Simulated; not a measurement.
**AcSe (zincblende): response to moved atoms and strain**

How does AcSe (zincblende) push back when it is distorted? Each run changes the relaxed cell in one way. The cell was built by placing the elements on the sites of a structure type; the runs don't test whether it is the stable form.

Method: DFT PBE, scalar-relativistic, plane waves, PAW.

1 further run of the same task is left out (it didn't finish).

## 1. Starting point

Symmetry: F-43m, No. 216, cubic system. The conventional cell has a = 7.026 Å, b = 7.026 Å, c = 7.026 Å, α = 90.00°, β = 90.00°, γ = 90.00°. Around Ac (site symmetry -43m) lie 4 Se at 3.04 Å. Around Se (site symmetry -43m) lie 4 Ac at 3.04 Å.

Structure file:

```cif
data_structure
_symmetry_space_group_name_H-M 'P 1'
_symmetry_Int_Tables_number 1
_cell_length_a 4.9679
_cell_length_b 4.9679
_cell_length_c 4.9679
_cell_angle_alpha 60.000
_cell_angle_beta 60.000
_cell_angle_gamma 60.000
_cell_volume 86.70
loop_
_atom_site_label
_atom_site_type_symbol
_atom_site_fract_x
_atom_site_fract_y
_atom_site_fract_z
_atom_site_occupancy
Ac1 Ac 0.00000 0.00000 0.00000 1
Se1 Se 0.25000 0.25000 0.25000 1
```

This cell comes from an earlier session at PBE: 43.350 Å³/atom at 0.00 GPa, on a 10×10×10 mesh.

The changes: atom 1 (Ac) moved 0.12 Å along y; atom 1 (Ac) moved 0.12 Å along z; strain e2 = +0.02, atoms carried along; strain e1 = -0.02, atoms carried along; all atoms moved at random (σ = 0.1 Å), cell strained at random (1 %); all atoms moved at random (σ = 0.1 Å), cell strained at random (1 %).

## 2. Atom 1 (Ac) moved 0.12 Å along y

Input file input.yaml:

```yaml
crystal:
  lattice:
    - [0.0, 3.512867348, 3.512867348]
    - [3.512867348, 0.0, 3.512867348]
    - [3.512867348, 3.512867348, 0.0]
  atoms:
    - { symbol: Ac, position: [0.0170800642, -0.0170800642, 0.0170800642] }
    - { symbol: Se, position: [0.25, 0.25, 0.25] }
basis:
  ecutwfc: 600
  ecutrho_ratio: 5
kpoints:
  mp_grid: { grid: [10, 10, 10] }
hamiltonian:
  xc: pbe
scf:
  occupations: { method: gaussian, width: 0.05 }
output:
  forces: true
  stress: true
  eigenvalues: true
```

What it wrote, shortened:

```text
Warning: RAYON_NUM_THREADS=2 ignored (pool sized by the plan → 2); use --threads N
[...]
Pseudopotentials: kind: paw
Pseudopotential: Ac, paw, valence charge 21, recommended cutoff 590 eV (normal), Ac.paw
Pseudopotential: Se, paw, valence charge 16, recommended cutoff 420 eV (normal), Se.paw
Functional definition: PBE
[...]
Crystal: 2 atoms, lattice volume = 86.699 Å³
Basis set: ecut = 600 eV, 2891 PW (Γ), exchange–correlation on 90×90×90 points (8 copies of the dense FFT grid, shifted against one another)
Bands: 23, of which v1, the nominal top of the filled ones, is band 19 counted from 1 (18 counted from 0)
Symmetry: 4 space group operations
Space group: Imm2 (ITA 44), of the structure as read, at distance tolerance 4.4e-5 Å
k-points: 171 of 1000 (time reversal used)
[...]
SCF iter   1: F=—  HF=-21508.547767 eV  |F-HF|=—  |Δ(HF+E_count)|=         —  Δρ=5.85e-2  dr2=5.90e0  ethr=3.10e-3  ⟨swp⟩=10.8  Hψ=25989  notcnv=0
[...]
SCF iter  10: F=-21506.412531 eV  HF=-21506.412531 eV  |F-HF|=2.80e-8  |Δ(HF+E_count)|=   9.55e-8  Δρ=8.53e-6  dr2=5.16e-8  ethr=2.70e-10  ⟨swp⟩=11.7  Hψ=24611  notcnv=0
[...]
SCF converged after 10 iterations
Free energy (F): -21506.412531 eV
[...]
E sigma→0 (E₀):  -21506.410914 eV
Entropy (-TS):   -0.003234 eV (-1.617 meV/atom)
Fermi energy:    9.136245 eV
[...]
--- Forces (eV/Å), atoms counted from 1 ---
  atom   1  Ac     0.00000000    -0.48658738    -0.00000000
  atom   2  Se    -0.00000000     0.48652019    -0.00000000
[...]
--- Stress (GPa, compression-positive) ---
        0.228017       0.000000       1.611878
        0.000000       0.126828       0.000000
        1.611878       0.000000       0.228017
  P = ⅓ Tr σ = 0.1943 GPa (1.943 kbar)
--- Band table (eV; the first three rows and the last of 171) ---
  k-point 0: bands = ["-66.5449", "-66.5431", "-66.5344", "-66.5267", "-66.5234", "-39.2880", "-39.2871", "-39.2836", "-39.2810", "-39.2799", "-27.3020", "-7.0233", "-6.9969", "-6.9663", "-4.7568", "4.8758", "4.9026", "4.9644", "7.9103", "10.5423", "10.5555", "11.7621", "11.9307"]
[...]
```

Run time: 44 s. Hardware: 2 threads of an x86-64 CPU, shared host; peak memory 0.87 GiB.

This gives: volume 43.350 Å³/atom, pressure 0.19 GPa, metallic.

Forces on the atoms, as numbers:

```
atom  x (eV/Å)  y (eV/Å)  z (eV/Å)
 Ac1     0.000    -0.487     0.000
 Se2     0.000     0.487     0.000
```

## 3. Atom 1 (Ac) moved 0.12 Å along z

Edit input.yaml of step 2 so:

```diff
@@ -6,3 +6,3 @@
   atoms:
-    - { symbol: Ac, position: [0.0170800642, -0.0170800642, 0.0170800642] }
+    - { symbol: Ac, position: [0.0170800642, 0.0170800642, -0.0170800642] }
     - { symbol: Se, position: [0.25, 0.25, 0.25] }
```

What it wrote, shortened:

```text
Warning: RAYON_NUM_THREADS=2 ignored (pool sized by the plan → 2); use --threads N
[...]
[... 4 set-up lines as earlier in the session ...]
[...]
Crystal: 2 atoms, lattice volume = 86.699 Å³
Basis set: ecut = 600 eV, 2891 PW (Γ), exchange–correlation on 90×90×90 points (8 copies of the dense FFT grid, shifted against one another)
Bands: 23, of which v1, the nominal top of the filled ones, is band 19 counted from 1 (18 counted from 0)
[... 2 set-up lines as earlier in the session ...]
k-points: 171 of 1000 (time reversal used)
[...]
SCF iter   1: F=—  HF=-21508.547748 eV  |F-HF|=—  |Δ(HF+E_count)|=         —  Δρ=5.85e-2  dr2=5.90e0  ethr=3.10e-3  ⟨swp⟩=10.7  Hψ=25877  notcnv=0
[...]
SCF iter  10: F=-21506.412531 eV  HF=-21506.412531 eV  |F-HF|=2.74e-8  |Δ(HF+E_count)|=   9.23e-8  Δρ=8.49e-6  dr2=5.14e-8  ethr=2.70e-10  ⟨swp⟩=11.8  Hψ=24716  notcnv=0
[...]
SCF converged after 10 iterations
Free energy (F): -21506.412531 eV
[...]
E sigma→0 (E₀):  -21506.410914 eV
Entropy (-TS):   -0.003234 eV (-1.617 meV/atom)
Fermi energy:    9.136245 eV
[...]
--- Forces (eV/Å), atoms counted from 1 ---
  atom   1  Ac     0.00000000    -0.00000000    -0.48658394
  atom   2  Se    -0.00000000    -0.00000000     0.48652214
[...]
--- Stress (GPa, compression-positive) ---
        0.228016       1.611876      -0.000000
        1.611876       0.228016       0.000000
       -0.000000       0.000000       0.126827
  P = ⅓ Tr σ = 0.1943 GPa (1.943 kbar)
--- Band table (eV; the first three rows and the last of 171) ---
  k-point 0: bands = ["-66.5449", "-66.5431", "-66.5344", "-66.5267", "-66.5234", "-39.2880", "-39.2871", "-39.2836", "-39.2810", "-39.2799", "-27.3020", "-7.0233", "-6.9969", "-6.9663", "-4.7568", "4.8758", "4.9026", "4.9644", "7.9103", "10.5423", "10.5555", "11.7621", "11.9307"]
[...]
```

Run time: 43 s. Hardware: 2 threads of an x86-64 CPU, shared host; peak memory 0.87 GiB.

Read off: volume 43.350 Å³/atom, pressure 0.19 GPa, metallic.

Forces on the atoms, as numbers:

```
atom  x (eV/Å)  y (eV/Å)  z (eV/Å)
 Ac1     0.000     0.000    -0.487
 Se2     0.000     0.000     0.487
```

## 4. Strain e2 = +0.02, atoms carried along

Input file input.yaml:

```yaml
crystal:
  lattice:
    - [0.0, 3.583124695, 3.512867348]
    - [3.512867348, 0.0, 3.512867348]
    - [3.512867348, 3.583124695, 0.0]
  atoms:
    - { symbol: Ac, position: [0.0, 0.0, 0.0] }
    - { symbol: Se, position: [0.25, 0.25, 0.25] }
basis:
  ecutwfc: 600
  ecutrho_ratio: 5
kpoints:
  mp_grid: { grid: [10, 10, 10] }
hamiltonian:
  xc: pbe
scf:
  occupations: { method: gaussian, width: 0.05 }
output:
  forces: true
  stress: true
  eigenvalues: true
```

What it wrote, shortened:

```text
Warning: RAYON_NUM_THREADS=2 ignored (pool sized by the plan → 2); use --threads N
[...]
[... 4 set-up lines as earlier in the session ...]
[...]
Crystal: 2 atoms, lattice volume = 88.433 Å³
Basis set: ecut = 600 eV, 2947 PW (Γ), exchange–correlation on 90×90×90 points (8 copies of the dense FFT grid, shifted against one another)
Bands: 23, of which v1, the nominal top of the filled ones, is band 19 counted from 1 (18 counted from 0)
Symmetry: 8 space group operations
Space group: I-4m2 (ITA 119), of the structure as read, at distance tolerance 4.5e-5 Å
k-points: 102 of 1000 (time reversal used)
[...]
SCF iter   1: F=—  HF=-21508.576733 eV  |F-HF|=—  |Δ(HF+E_count)|=         —  Δρ=5.81e-2  dr2=5.98e0  ethr=3.10e-3  ⟨swp⟩=10.8  Hψ=15479  notcnv=0
[...]
SCF iter  10: F=-21506.436476 eV  HF=-21506.436476 eV  |F-HF|=1.45e-9  |Δ(HF+E_count)|=   1.15e-7  Δρ=1.72e-6  dr2=2.23e-9  ethr=2.70e-10  ⟨swp⟩=11.6  Hψ=13709  notcnv=0
[...]
SCF converged after 10 iterations
Free energy (F): -21506.436476 eV
[...]
E sigma→0 (E₀):  -21506.434828 eV
Entropy (-TS):   -0.003296 eV (-1.648 meV/atom)
Fermi energy:    8.921027 eV
[...]
--- Forces (eV/Å), atoms counted from 1 ---
  atom   1  Ac     0.00000000     0.00000000     0.00000000
  atom   2  Se    -0.00000000     0.00000000    -0.00000000
[...]
--- Stress (GPa, compression-positive) ---
       -0.667188       0.000000       0.000000
       -0.000000      -0.914404       0.000000
        0.000000       0.000000      -0.667188
  P = ⅓ Tr σ = -0.7496 GPa (-7.496 kbar)
--- Band table (eV; the first three rows and the last of 102) ---
  k-point 0: bands = ["-66.8437", "-66.8422", "-66.8284", "-66.8278", "-66.8278", "-39.4901", "-39.4901", "-39.4889", "-39.4860", "-39.4847", "-27.5854", "-7.2599", "-7.2590", "-7.2590", "-4.9293", "4.7262", "4.7498", "4.7498", "7.6887", "10.2355", "10.3904", "11.5850", "11.7125"]
[...]
```

Run time: 26 s. Hardware: 2 threads of an x86-64 CPU, shared host; peak memory 0.73 GiB.

Read off: volume 44.217 Å³/atom, pressure -0.75 GPa, no gap.

## 5. Strain e1 = -0.02, atoms carried along

Edit input.yaml of step 4 so:

```diff
@@ -2,5 +2,5 @@
   lattice:
-    - [0.0, 3.583124695, 3.512867348]
-    - [3.512867348, 0.0, 3.512867348]
-    - [3.512867348, 3.583124695, 0.0]
+    - [0.0, 3.512867348, 3.512867348]
+    - [3.442610001, 0.0, 3.512867348]
+    - [3.442610001, 3.512867348, 0.0]
   atoms:
```

What it wrote, shortened:

```text
Warning: RAYON_NUM_THREADS=2 ignored (pool sized by the plan → 2); use --threads N
[...]
[... 4 set-up lines as earlier in the session ...]
[...]
Crystal: 2 atoms, lattice volume = 84.965 Å³
Basis set: ecut = 600 eV, 2809 PW (Γ), exchange–correlation on 90×90×90 points (8 copies of the dense FFT grid, shifted against one another)
Bands: 23, of which v1, the nominal top of the filled ones, is band 19 counted from 1 (18 counted from 0)
[... 1 set-up line as earlier in the session ...]
Space group: I-4m2 (ITA 119), of the structure as read, at distance tolerance 4.4e-5 Å
k-points: 102 of 1000 (time reversal used)
[...]
SCF iter   1: F=—  HF=-21508.564714 eV  |F-HF|=—  |Δ(HF+E_count)|=         —  Δρ=5.89e-2  dr2=5.82e0  ethr=3.10e-3  ⟨swp⟩=10.6  Hψ=15331  notcnv=0
[...]
SCF iter   9: F=-21506.436381 eV  HF=-21506.436381 eV  |F-HF|=6.80e-8  |Δ(HF+E_count)|=   9.27e-8  Δρ=9.55e-6  dr2=8.66e-8  ethr=2.70e-10  ⟨swp⟩=10.9  Hψ=15645  notcnv=0
[...]
SCF converged after 9 iterations
Free energy (F): -21506.436381 eV
[...]
E sigma→0 (E₀):  -21506.434981 eV
Entropy (-TS):   -0.002799 eV (-1.400 meV/atom)
Fermi energy:    9.354679 eV
[...]
--- Forces (eV/Å), atoms counted from 1 ---
  atom   1  Ac     0.00000000     0.00000000     0.00000000
  atom   2  Se     0.00000000     0.00000000    -0.00000000
[...]
--- Stress (GPa, compression-positive) ---
        0.940179       0.000000       0.000000
        0.000000       0.762439       0.000000
        0.000000       0.000000       0.762439
  P = ⅓ Tr σ = 0.8217 GPa (8.217 kbar)
--- Band table (eV; the first three rows and the last of 102) ---
  k-point 0: bands = ["-66.2466", "-66.2449", "-66.2312", "-66.2312", "-66.2307", "-39.0792", "-39.0781", "-39.0781", "-39.0742", "-39.0731", "-27.0147", "-6.7149", "-6.7149", "-6.7129", "-4.5842", "5.0787", "5.0787", "5.1011", "8.1528", "10.7126", "10.8767", "12.1258", "12.1258"]
[...]
```

Wall time 25 s (2 threads of an x86-64 CPU, shared host); peak memory 0.71 GiB.

In short: volume 42.483 Å³/atom, pressure 0.82 GPa, metallic.

## 6. All atoms moved at random (σ = 0.1 Å), cell strained at random (1 %)

Input file input.yaml:

```yaml
crystal:
  lattice:
    - [0.0205196824, 3.5770537227, 3.5678353442]
    - [3.5259722572, 0.0130465262, 3.5753085004]
    - [3.4895280534, 3.5480826751, 0.04949073]
  atoms:
    - { symbol: Ac, position: [-0.0072952487, 0.0159656813, 0.0148669016] }
    - { symbol: Se, position: [0.2572952487, 0.2340343187, 0.2351330984] }
basis:
  ecutwfc: 600
  ecutrho_ratio: 5
kpoints:
  mp_grid: { grid: [10, 10, 10] }
hamiltonian:
  xc: pbe
scf:
  occupations: { method: gaussian, width: 0.05 }
output:
  forces: true
  stress: true
  eigenvalues: true
```

What it wrote, shortened:

```text
Warning: RAYON_NUM_THREADS=2 ignored (pool sized by the plan → 2); use --threads N
[...]
[... 4 set-up lines as earlier in the session ...]
[...]
Crystal: 2 atoms, lattice volume = 88.216 Å³
Basis set: ecut = 600 eV, 2927 PW (Γ), exchange–correlation on 96×90×90 points (8 copies of the dense FFT grid, shifted against one another)
Bands: 23, of which v1, the nominal top of the filled ones, is band 19 counted from 1 (18 counted from 0)
Symmetry: 1 space group operations
Space group: P1 (ITA 1), of the structure as read, at distance tolerance 4.5e-5 Å
k-points: 504 of 1000 (time reversal used)
[...]
SCF iter   1: F=—  HF=-21508.497993 eV  |F-HF|=—  |Δ(HF+E_count)|=         —  Δρ=5.83e-2  dr2=6.00e0  ethr=3.10e-3  ⟨swp⟩=10.7  Hψ=75945  notcnv=0
[...]
SCF iter  10: F=-21506.354049 eV  HF=-21506.354049 eV  |F-HF|=9.98e-9  |Δ(HF+E_count)|=   4.06e-8  Δρ=6.11e-6  dr2=3.18e-8  ethr=2.70e-10  ⟨swp⟩=11.5  Hψ=71544  notcnv=0
[...]
SCF converged after 10 iterations
Free energy (F): -21506.354049 eV
[...]
E sigma→0 (E₀):  -21506.352487 eV
Entropy (-TS):   -0.003123 eV (-1.562 meV/atom)
Fermi energy:    8.926992 eV
[...]
--- Forces (eV/Å), atoms counted from 1 ---
  atom   1  Ac    -0.71475272    -0.23383582    -0.32684775
  atom   2  Se     0.71479903     0.23391883     0.32692601
[...]
--- Stress (GPa, compression-positive) ---
       -0.298947       1.003400       0.546127
        1.003400      -0.064291       2.384233
        0.546127       2.384233      -0.030667
  P = ⅓ Tr σ = -0.1313 GPa (-1.313 kbar)
--- Band table (eV; the first three rows and the last of 504) ---
  k-point 0: bands = ["-66.8006", "-66.7956", "-66.7883", "-66.7763", "-66.7683", "-39.4499", "-39.4493", "-39.4417", "-39.4405", "-39.4378", "-27.5479", "-7.3036", "-7.2287", "-7.1938", "-4.8899", "4.7206", "4.7827", "4.8799", "7.6946", "10.2615", "10.4027", "11.3966", "11.7655"]
[...]
```

Wall time 1.8 min (2 threads of an x86-64 CPU, shared host); peak memory 1.6 GiB.

Result: volume 44.108 Å³/atom, pressure -0.13 GPa, metallic.

Forces on the atoms, as numbers:

```
atom  x (eV/Å)  y (eV/Å)  z (eV/Å)
 Ac1    -0.715    -0.234    -0.327
 Se2     0.715     0.234     0.327
```

## 7. All atoms moved at random (σ = 0.1 Å), cell strained at random (1 %)

Input file input.yaml:

```yaml
crystal:
  lattice:
    - [0.0114574202, 3.528424592, 3.5222144901]
    - [3.5300021979, 0.0199447345, 3.5137271758]
    - [3.4779116486, 3.4678467283, 0.0720352839]
  atoms:
    - { symbol: Ac, position: [-0.0004970157, -0.0321841374, 0.0168106003] }
    - { symbol: Se, position: [0.2504970157, 0.2821841374, 0.2331893997] }
basis:
  ecutwfc: 600
  ecutrho_ratio: 5
kpoints:
  mp_grid: { grid: [10, 10, 10] }
hamiltonian:
  xc: pbe
scf:
  occupations: { method: gaussian, width: 0.05 }
output:
  forces: true
  stress: true
  eigenvalues: true
```

What it wrote, shortened:

```text
Warning: RAYON_NUM_THREADS=2 ignored (pool sized by the plan → 2); use --threads N
[...]
[... 4 set-up lines as earlier in the session ...]
[...]
Crystal: 2 atoms, lattice volume = 84.955 Å³
Basis set: ecut = 600 eV, 2805 PW (Γ), exchange–correlation on 90×90×90 points (8 copies of the dense FFT grid, shifted against one another)
Bands: 23, of which v1, the nominal top of the filled ones, is band 19 counted from 1 (18 counted from 0)
[... 1 set-up line as earlier in the session ...]
Space group: P1 (ITA 1), of the structure as read, at distance tolerance 4.4e-5 Å
k-points: 504 of 1000 (time reversal used)
[...]
SCF iter   1: F=—  HF=-21508.393035 eV  |F-HF|=—  |Δ(HF+E_count)|=         —  Δρ=5.94e-2  dr2=5.87e0  ethr=3.10e-3  ⟨swp⟩=10.6  Hψ=75696  notcnv=0
[...]
SCF iter  10: F=-21506.246800 eV  HF=-21506.246800 eV  |F-HF|=1.51e-8  |Δ(HF+E_count)|=   5.71e-8  Δρ=6.62e-6  dr2=3.38e-8  ethr=2.70e-10  ⟨swp⟩=11.4  Hψ=71186  notcnv=0
[...]
SCF converged after 10 iterations
Free energy (F): -21506.246800 eV
[...]
E sigma→0 (E₀):  -21506.245261 eV
Entropy (-TS):   -0.003079 eV (-1.540 meV/atom)
Fermi energy:    9.323513 eV
[...]
--- Forces (eV/Å), atoms counted from 1 ---
  atom   1  Ac     0.94702243    -0.74890184     1.05905273
  atom   2  Se    -0.94715447     0.74904568    -1.05912690
[...]
--- Stress (GPa, compression-positive) ---
        2.172011      -3.593882       2.056063
       -3.593882       2.107442      -2.880072
        2.056063      -2.880072       1.633751
  P = ⅓ Tr σ = 1.9711 GPa (19.711 kbar)
--- Band table (eV; the first three rows and the last of 504) ---
  k-point 0: bands = ["-66.2166", "-66.2146", "-66.2005", "-66.1932", "-66.1783", "-39.0659", "-39.0651", "-39.0584", "-39.0559", "-39.0543", "-26.9990", "-6.8920", "-6.6877", "-6.6624", "-4.5257", "5.0718", "5.0989", "5.1934", "8.1226", "10.7624", "10.8115", "11.8835", "12.1229"]
[...]
```

Wall time 1.7 min (2 threads of an x86-64 CPU, shared host); peak memory 1.6 GiB.

In short: volume 42.477 Å³/atom, pressure 1.97 GPa, no gap.

Forces on the atoms, as numbers:

```
atom  x (eV/Å)  y (eV/Å)  z (eV/Å)
 Ac1     0.947    -0.749     1.059
 Se2    -0.947     0.749    -1.059
```

## 8. The distortions side by side

| change | change of free energy (meV/atom) | largest force (eV/Å) | largest change of stress (GPa) |
| --- | --- | --- | --- |
| atom 1 (Ac) moved 0.12 Å along y | 14.46 | 0.487 | 1.61 |
| atom 1 (Ac) moved 0.12 Å along z | 14.46 | 0.487 | 1.61 |
| strain e2 = +0.02, atoms carried along | 2.49 | 0.000 | 0.92 |
| strain e1 = -0.02, atoms carried along | 2.53 | 0.000 | 0.94 |
| all atoms moved at random (σ = 0.1 Å), cell strained at random (1 %) | 43.70 | 0.820 | 2.38 |
| all atoms moved at random (σ = 0.1 Å), cell strained at random (1 %) | 97.32 | 1.606 | 3.59 |

Moving atom 1 by 0.12 Å meets a restoring force of 0.487 eV/Å along the move, a force constant of about 4.1 eV/Å². The strain e2 = +0.02 changes that stress component by -0.92 GPa (compression positive), a ratio of 46 GPa; that is a secant over a finite strain with the atoms carried along, not the elastic constant. The strain e1 = -0.02 changes that stress component by +0.94 GPa (compression positive), a ratio of 47 GPa; that is a secant over a finite strain with the atoms carried along, not the elastic constant. No change lowers the energy by more than 0.5 meV/atom; other distortions weren't tried. Spin–orbit coupling is left out, though the cell holds Ac; in elements this heavy it can shift levels and gaps by tenths of an eV. Spin polarisation wasn't allowed in this run.
